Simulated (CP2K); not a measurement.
**Two attempts at C2H9BSi2 (SMILES [SiH3]C1BC[SiH2]1)**

Aim: the energy of C2H9BSi2 at MNDO.

Program for the calculation: CP2K 2026.2.

## Step 1: The structure to begin with

C2H9BSi2 has 14 atoms, charge 0, and is taken as a singlet. SMILES: `[SiH3]C1BC[SiH2]1`. Geometry: a rough force-field guess.

Bond lengths: Si1–C2 1.828 Å, C2–B3 1.630 Å, B3–C4 1.694 Å, C2–Si5 1.834 Å, C4–Si5 1.786 Å, Si1–H6 1.489 Å, Si1–H7 1.509 Å, Si1–H8 1.418 Å, C2–H9 1.102 Å, B3–H10 1.131 Å, C4–H11 1.043 Å, C4–H12 1.145 Å, Si5–H13 1.478 Å, Si5–H14 1.441 Å. Some angles: Si1–C2–B3 110.7°, Si1–C2–Si5 110.5°, B3–C2–Si5 98.4°, C2–B3–C4 86.1°, B3–C4–Si5 97.9°, C2–Si5–C4 77.6°, Si1–C2–H9 111.8°, B3–C2–H9 113.9°, Si5–C2–H9 110.9°, C2–Si1–H6 111.3°.

## Step 2: Try one

The input, molecule.pdb:

```
HETATM    1 Si   MOL A   1      -1.243   1.207   0.786  1.00  0.00          SI
HETATM    2 C    MOL A   1       0.025   0.633  -0.399  1.00  0.00           C
HETATM    3 B    MOL A   1       1.423  -0.395   1.916  1.00  0.00           B
HETATM    4 C    MOL A   1       0.735  -1.516  -0.555  1.00  0.00           C
HETATM    5 Si   MOL A   1       1.389  -0.218   0.483  1.00  0.00          SI
HETATM    6 H    MOL A   1      -0.731   2.324   1.627  1.00  0.00           H
HETATM    7 H    MOL A   1      -2.391   1.796   0.003  1.00  0.00           H
HETATM    8 H    MOL A   1      -1.727   0.159   1.609  1.00  0.00           H
HETATM    9 H    MOL A   1       0.411   1.460  -1.017  1.00  0.00           H
HETATM   10 H    MOL A   1      -1.346  -0.827  -2.018  1.00  0.00           H
HETATM   11 H    MOL A   1       1.378  -1.903  -1.279  1.00  0.00           H
HETATM   12 H    MOL A   1       0.244  -2.337   0.075  1.00  0.00           H
HETATM   13 H    MOL A   1       1.073  -0.395   1.916  1.00  0.00           H
HETATM   14 H    MOL A   1       2.695   0.221   0.061  1.00  0.00           H
END
```

The input, molecule.inp:

```
&GLOBAL
  PROJECT molecule
  RUN_TYPE ENERGY
  PRINT_LEVEL MEDIUM
&END GLOBAL
&FORCE_EVAL
  METHOD QUICKSTEP
  &DFT
    CHARGE 0
    MULTIPLICITY 1
    &QS
      METHOD MNDO
      EPS_DEFAULT 1.0E-10
      &SE
        &COULOMB
          CUTOFF [angstrom] 50
          RC_RANGE [angstrom] 0
        &END COULOMB
        &EXCHANGE
          CUTOFF [angstrom] 50
          RC_RANGE [angstrom] 0
        &END EXCHANGE
      &END SE
    &END QS
    &POISSON
      PERIODIC NONE
      POISSON_SOLVER ANALYTIC
    &END POISSON
    &SCF
      SCF_GUESS ATOMIC
      EPS_SCF 1.0E-06
      MAX_SCF 82
      ADDED_MOS 8
      &DIAGONALIZATION
        ALGORITHM STANDARD
      &END DIAGONALIZATION
      &MIXING
        METHOD DIRECT_P_MIXING
        ALPHA 0.4
      &END MIXING
    &END SCF
    &PRINT
      &MOMENTS
        PERIODIC F
        REFERENCE COM
        MAX_MOMENT 1
      &END MOMENTS
      &MO ON
        ENERGIES T
        OCCUPATION_NUMBERS T
        NDIGITS 6
        &EACH
          QS_SCF 0
        &END EACH
        ADD_LAST NUMERIC
      &END MO
      &HIRSHFELD OFF
      &END HIRSHFELD
    &END PRINT
  &END DFT
  &SUBSYS
    &CELL
      ABC [angstrom] 17.1 16.7 15.9
      PERIODIC NONE
    &END CELL
    &TOPOLOGY
      COORD_FILE_NAME molecule.pdb
      COORD_FILE_FORMAT PDB
      CONN_FILE_FORMAT OFF
      &CENTER_COORDINATES
      &END CENTER_COORDINATES
    &END TOPOLOGY
  &END SUBSYS
&END FORCE_EVAL
```

Run with:

```sh
$ OMP_NUM_THREADS=1 cp2k.psmp molecule.inp > molecule.out
```

The program printed:

```text
CP2K| version string:                                       CP2K version 2026.2
[...]
 GLOBAL| Method name                                                        CP2K
[...]
 GLOBAL| Run type                                                         ENERGY
[...]
                             - Atoms:                                         14
[...]
                             - Spherical basis functions:                     29
[...]
 *** WARNING in particle_methods.F:720 :: The distance between the atoms 3 ***
 *** and 13 is only 0.350 angstrom and thus smaller than the threshold of  ***
 *** 0.500 angstrom                                                        ***
[...]
 Number of electrons:                                                         28
[...]
     1 P_Mix/Diag. 0.40E+00    0.0     0.87351420       -14.4293491675 -1.44E+01
[...]
    39 DIIS/Diag.  0.19E-06    0.0     0.00000095       -21.5424106699 -1.59E-12
  *** SCF run converged in    39 steps ***
  Core-core repulsion energy [eV]:                           1852.90451822386194
  Core Hamiltonian energy [eV]:                              -875.91053478637286
  Two-electron integral energy [eV]:                        -3126.38557874359958
  Electronic energy [eV]:                                   -2439.10332415817265
  Total energy [eV]:                                         -586.19880593431071
  Atomic reference energy [eV]:                               628.59265804460449
  Heat of formation [kcal/mol]:                               977.62553182497038
[...]
 SE_DIPOLE| Moment [Debye]         -0.28132068       0.18112218      -0.40257074
 SE_DIPOLE| Derivative [a.u.]       0.00000000       0.00000000       0.00000000
 ENERGY| Total FORCE_EVAL ( QS ) energy [hartree]            -21.542410669903227
[...]
```

Run time: 0.3 s. Hardware: 1 thread of Arm Neoverse V1, shared host.

## Step 3: What went wrong

The run finished; that doesn't make the result usable.

Cause: two atoms lie on top of or far too near each other. As the program read them, the closest atoms are 0.35 Å apart, against 1.04 Å in the sound input.

## Step 4: Second attempt

molecule.pdb, as its differences from that of step 2:

```diff
@@ -2,3 +2,3 @@
 HETATM    2 C    MOL A   1       0.025   0.633  -0.399  1.00  0.00           C
-HETATM    3 B    MOL A   1       1.423  -0.395   1.916  1.00  0.00           B
+HETATM    3 B    MOL A   1      -0.526  -0.634  -1.263  1.00  0.00           B
 HETATM    4 C    MOL A   1       0.735  -1.516  -0.555  1.00  0.00           C
```

The input, mol.inp:

```
&GLOBAL
 PROJECT mol
 RUN_TYPE ENERGY
 PRINT_LEVEL MEDIUM
&END

&FORCE_EVAL
 METHOD QS
 &DFT
  &QS
   METHOD MNDO
   EPS_DEFAULT 1.0E-10
   &SE
    &COULOMB
     CUTOFF [angstrom] 50
     RC_RANGE [angstrom] 0
    &END
    &EXCHANGE
     CUTOFF [angstrom] 50
     RC_RANGE [angstrom] 0
    &END
   &END
  &END
  &POISSON
   PERIODIC NONE
   POISSON_SOLVER ANALYTIC
  &END
  &SCF
   SCF_GUESS ATOMIC
   EPS_SCF 1.0E-06
   MAX_SCF 100
   ADDED_MOS 8
   &DIAGONALIZATION
    ALGORITHM STANDARD
   &END
   &MIXING
    METHOD DIRECT_P_MIXING
    ALPHA 0.4
   &END
  &END
  &PRINT
   &MOMENTS
    PERIODIC F
    REFERENCE COM
    MAX_MOMENT 1
   &END
   &MO ON
    ENERGIES T
    OCCUPATION_NUMBERS T
    NDIGITS 6
    &EACH
     QS_SCF 0
    &END
    ADD_LAST NUMERIC
   &END
   &HIRSHFELD OFF
   &END
  &END
 &END
 &SUBSYS
  &CELL
   ABC 17.1 16.7 15.9
   PERIODIC NONE
  &END
  &TOPOLOGY
   COORD_FILE_NAME molecule.pdb
   COORD_FILE_FORMAT PDB
   CONN_FILE_FORMAT OFF
   &CENTER_COORDINATES
   &END
  &END
 &END
&END
```

Run with:

```sh
$ OMP_NUM_THREADS=1 cp2k.psmp -i mol.inp -o mol.out
```

The program printed:

```text
CP2K| version string:                                       CP2K version 2026.2
[...]
 GLOBAL| Method name                                                        CP2K
[...]
 GLOBAL| Run type                                                         ENERGY
[...]
                             - Atoms:                                         14
[...]
                             - Spherical basis functions:                     29
[...]
 Number of electrons:                                                         28
[...]
     1 P_Mix/Diag. 0.40E+00    0.0     0.73013695       -15.3777126437 -1.54E+01
[...]
    18 DIIS/Diag.  0.57E-07    0.0     0.00000011       -23.0771687734 -8.74E-13
  *** SCF run converged in    18 steps ***
  Core-core repulsion energy [eV]:                           1865.49003792716371
  Core Hamiltonian energy [eV]:                              -892.05056379799407
  Two-electron integral energy [eV]:                        -3202.80234389033239
  Electronic energy [eV]:                                   -2493.45173574316004
  Total energy [eV]:                                         -627.96169781599644
  Atomic reference energy [eV]:                               628.59265804460449
  Heat of formation [kcal/mol]:                                14.55028968466025
[...]
 SE_DIPOLE| Moment [Debye]         -1.05966027       0.25998692      -0.38862161
 SE_DIPOLE| Derivative [a.u.]       0.00000000       0.00000000       0.00000000
 ENERGY| Total FORCE_EVAL ( QS ) energy [hartree]            -23.077168773417441
[...]
```

Wall time 0.28 s (1 thread of Arm Neoverse V1, shared host).

## Step 5: Outcome

Level: MNDO.

```
         quantity          value
     total energy   -23.07717 Eh
    dipole moment         1.16 D
      HOMO energy       -9.47 eV
      LUMO energy        1.14 eV
    HOMO–LUMO gap       10.61 eV
heat of formation  14.6 kcal/mol
```

In words: The first attempt's energy was +41.763 eV off this one.
